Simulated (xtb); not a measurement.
# GFN2-xTB run of CH7AsNSi (SMILES [NH]C[SiH2][AsH2])

What is the vertical ionisation energy of CH7AsNSi at GFN2-xTB? 

Program for the calculation: xtb 6.7.1.

19 further runs of the same task are left out: 19 set aside as unsound or not needed.

**1. The structure to begin with**

The species is CH7AsNSi (11 atoms), meant as a doublet with charge 0. SMILES: `[NH]C[SiH2][AsH2]`. The shape comes from GFN2-xTB, which is rough for such elements, and wasn't checked as a minimum. This is one conformer, not always the lowest.

Bond lengths: N1–C2 1.365 Å, C2–Si3 1.985 Å, Si3–As4 2.330 Å, N1–H5 1.020 Å, C2–H6 1.099 Å, C2–H7 1.090 Å, Si3–H8 1.478 Å, Si3–H9 1.463 Å, As4–H10 1.497 Å, As4–H11 1.505 Å. Some angles: N1–C2–Si3 101.2°, C2–Si3–As4 110.3°, N1–C2–H6 118.8°, N1–C2–H7 111.2°, Si3–C2–H6 109.0°, Si3–C2–H7 104.4°, C2–N1–H5 111.8°, C2–Si3–H8 106.2°, C2–Si3–H9 104.8°, As4–Si3–H8 112.4°.

**2. Energy and gradient at GFN2-xTB**

The input, detailed.inp:

```
$chrg 0
$spin 1
$end
```

The input, geom.xyz:

```xyz
11
start
N     -1.492890     0.811180    -0.185270
C     -0.366070     1.124820     0.518090
Si     0.412830    -0.675590     0.820960
As     1.056630    -1.627620    -1.206360
H     -1.339000     0.865530    -1.192070
H      0.390680     1.766750     0.046170
H     -0.612440     1.484920     1.516780
H      1.554220    -0.482620     1.740170
H     -0.631990    -1.420040     1.524620
H     -0.334220    -1.555820    -1.754050
H      1.362240    -0.291510    -1.829030
```

On the command line:

```
$ xtb geom.xyz --grad --json --input detailed.inp --parallel 1 > out.txt 2> xtb.err
```

Standard output:

```text
* xtb version 6.7.1
[...]
          :  # basis functions                  35          :
[...]
          :  # electrons                        25          :
[...]
          :  Hamiltonian                  GFN2-xTB          :
[...]
          :  net charge                          0          :
          :  unpaired electrons                  1          :
[...]
   *** convergence criteria satisfied after 14 iterations ***
[...]
         ::                     SUMMARY                     ::
         :::::::::::::::::::::::::::::::::::::::::::::::::::::
         :: total energy             -12.634244106285 Eh    ::
         :: gradient norm              0.000464604284 Eh/a0 ::
         :: HOMO-LUMO gap              3.058063783498 eV    ::
         ::.................................................::
         :: SCC energy               -12.744686434012 Eh    ::
         :: -> isotropic ES            0.028452899279 Eh    ::
         :: -> anisotropic ES          0.000929062209 Eh    ::
         :: -> anisotropic XC          0.009490491040 Eh    ::
         :: -> dispersion             -0.007464588423 Eh    ::
         :: repulsion energy           0.110442327727 Eh    ::
         :: add. restraining           0.000000000000 Eh    ::
         :: total charge              -0.000000000000 e     ::
         :::::::::::::::::::::::::::::::::::::::::::::::::::::
[...]
        13        1.0000           -0.3210229              -8.7355 (HOMO)
        14                         -0.2086412              -5.6774 (LUMO)
[...]
     #   Z          covCN         q      C6AA      α(0)
     1   7 N        1.850    -0.381    30.819     8.228
     2   6 C        3.613    -0.018    21.406     6.678
     3  14 Si       3.693     0.459    98.230    18.984
     4  33 As       2.868     0.008   214.043    26.813
     5   1 H        0.860     0.118     1.643     2.008
     6   1 H        0.923    -0.009     3.217     2.805
     7   1 H        0.925     0.028     2.622     2.532
     8   1 H        0.914    -0.087     5.137     3.545
     9   1 H        0.918    -0.064     4.441     3.296
    10   1 H        0.972    -0.019     3.406     2.884
    11   1 H        0.971    -0.034     3.712     3.011
[...]
molecular dipole:
                 x           y           z       tot (Debye)
 q only:        0.870      -0.668       0.334
   full:        0.841      -0.062       0.138       2.171
molecular quadrupole (traceless):
[...]
          | TOTAL ENERGY              -12.634244106285 Eh   |
          | GRADIENT NORM               0.000464604284 Eh/α |
          | HOMO-LUMO GAP               3.058063783498 eV   |
           -------------------------------------------------
[...]
```

Standard error:

```text
normal termination of xtb
```

Run time: 0.11 s. Hardware: 1 thread of AMD EPYC, shared host.

**3. The singlet cation at the same level**

The input, coord:

```
$coord
     -2.821153234193      1.532908037774     -0.350109559109  n
     -0.691772042442      2.125601739502      0.979048207907  c
      0.780135636029     -1.276680072536      1.551389559273  si
      1.996741315063     -3.075756034963     -2.279690007704  as
     -2.530343280874      1.635614652647     -2.252685821383  h
      0.738278202369      3.338673630683      0.087248655174  h
     -1.157343867766      2.806092116979      2.866298791310  h
      2.937050137416     -0.912019622267      3.288444710290  h
     -1.194288013502     -2.683486686014      2.881114244127  h
     -0.631584265372     -2.940073699215     -3.314674108900  h
      2.574260516010     -0.550874062590     -3.456365773724  h
$end
```

On the command line:

```
$ xtb coord --chrg 1 --grad --json > xtb.out 2> xtb.err
```

Standard output:

```text
* xtb version 6.7.1
[...]
          :  # basis functions                  35          :
[...]
          :  # electrons                        24          :
[...]
          :  Hamiltonian                  GFN2-xTB          :
[...]
          :  net charge                          1          :
          :  unpaired electrons                  0          :
[...]
   *** convergence criteria satisfied after 17 iterations ***
[...]
         ::                     SUMMARY                     ::
         :::::::::::::::::::::::::::::::::::::::::::::::::::::
         :: total energy             -12.191683452939 Eh    ::
         :: gradient norm              0.119892412170 Eh/a0 ::
         :: HOMO-LUMO gap              0.622377644579 eV    ::
         ::.................................................::
         :: SCC energy               -12.302125780662 Eh    ::
         :: -> isotropic ES            0.109445302049 Eh    ::
         :: -> anisotropic ES         -0.004899488924 Eh    ::
         :: -> anisotropic XC          0.012478601892 Eh    ::
         :: -> dispersion             -0.006096634982 Eh    ::
         :: repulsion energy           0.110442327723 Eh    ::
         :: add. restraining           0.000000000000 Eh    ::
         :: total charge               1.000000000002 e     ::
         :::::::::::::::::::::::::::::::::::::::::::::::::::::
[...]
        12        2.0000           -0.5825605             -15.8523 (HOMO)
        13        0.0000           -0.5596886             -15.2299 (LUMO)
[...]
     #   Z          covCN         q      C6AA      α(0)
     1   7 n        1.850    -0.209    26.373     7.611
     2   6 c        3.613    -0.005    21.178     6.643
     3  14 si       3.693     0.536    96.339    18.800
     4  33 as       2.868     0.136   210.363    26.582
     5   1 h        0.860     0.204     1.088     1.634
     6   1 h        0.923     0.089     1.888     2.149
     7   1 h        0.925     0.135     1.495     1.912
     8   1 h        0.914     0.013     2.837     2.634
     9   1 h        0.918     0.019     2.743     2.590
    10   1 h        0.972     0.042     2.410     2.426
    11   1 h        0.971     0.038     2.467     2.455
[...]
molecular dipole:
                 x           y           z       tot (Debye)
 q only:        0.765      -0.635       0.353
   full:        0.832      -0.095       0.139       2.159
molecular quadrupole (traceless):
[...]
          | TOTAL ENERGY              -12.191683452939 Eh   |
          | GRADIENT NORM               0.119892412170 Eh/α |
          | HOMO-LUMO GAP               0.622377644579 eV   |
           -------------------------------------------------
[...]
```

Standard error:

```text
normal termination of xtb
```

Wall time 0.084 s (1 thread of AMD EPYC, shared host).

**4. Summary of results**

Level: GFN2-xTB.

| quantity | value |
| --- | --- |
| doublet CH7AsNSi: total energy | -12.63424 Eh |
| doublet CH7AsNSi: dipole moment | 2.17 D |
| doublet CH7AsNSi: HOMO energy (partly filled) | -8.74 eV |
| doublet CH7AsNSi: LUMO energy | -5.68 eV |
| doublet CH7AsNSi: dispersion energy | -19.60 kJ/mol |
| doublet CH7AsNSi: largest force on an atom | 0.016 eV/Å |
| doublet CH7AsNSi: mean polarisability (D4 model) | 80.8 bohr³ |
| singlet cation: total energy | -12.19168 Eh |
| singlet cation: HOMO energy | -15.85 eV |
| singlet cation: LUMO energy | -15.23 eV |
| singlet cation: HOMO–LUMO gap | 0.62 eV |
| singlet cation: dispersion energy | -16.01 kJ/mol |
| singlet cation: largest force on an atom | 4.463 eV/Å |
| singlet cation: mean polarisability (D4 model) | 75.4 bohr³ |
| vertical ionisation energy (to the singlet cation) | 12.043 eV |

Removing an electron at fixed nuclei costs 12.04 eV (1162 kJ/mol). Only the singlet of the ionised species was computed; a triplet could lie lower. xTB total energies overstate such differences by several eV unless an empirical shift is taken off; none is applied here. Mulliken charges (singlet cation) run from -0.21 on N1 to +0.54 on Si3.
